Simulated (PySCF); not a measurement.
# C4CrN4S4 ([Cr(NCS)4]2-): the cost of one run

Computed with PySCF 2.14.0 and routines of our own; the level stands in each step. Atoms count from 0.

## 1. The starting structure

13 atoms, charge -2, states of the metal's open shell are computed; geometry from: model start, shaken.

## 2. Relaxing the molecule at PBE0-D3(BJ)/def2-SVP

What the job is given:

```
{"job": {"xc": "PBE0", "basis": "def2-SVP", "d3": "d3bj", "grid": 1, "maxiter": 45, "solvent": "water", "kind": "geom"}, "charge": -2, "metal": "Cr", "open_shell": "d4"}
Cr     0.000020     0.004480    -0.004110
N      1.306810     1.313340     0.855720
C      2.070870     2.090070     1.357670
S      3.105250     3.121910     2.059280
N     -1.318580    -1.334120     0.870160
C     -2.059540    -2.090130     1.358190
S     -3.143080    -3.133910     2.026300
N     -1.323690     1.301150    -0.866530
C     -2.067610     2.067160    -1.402810
S     -3.122640     3.113830    -2.052230
N      1.297210    -1.327330    -0.885270
C      2.057830    -2.054050    -1.377170
S      3.114070    -3.101300    -2.062680
```

Command:

```console
> OMP_NUM_THREADS=1 python lf_run.py task.json out
```

One launch serves the whole session: the jobs run in the order shown.

Q: Estimate the wall time and peak memory of this first job on 1 thread of Arm Neoverse V2, shared host.

About 14 min, with a peak of 1.5 GiB.
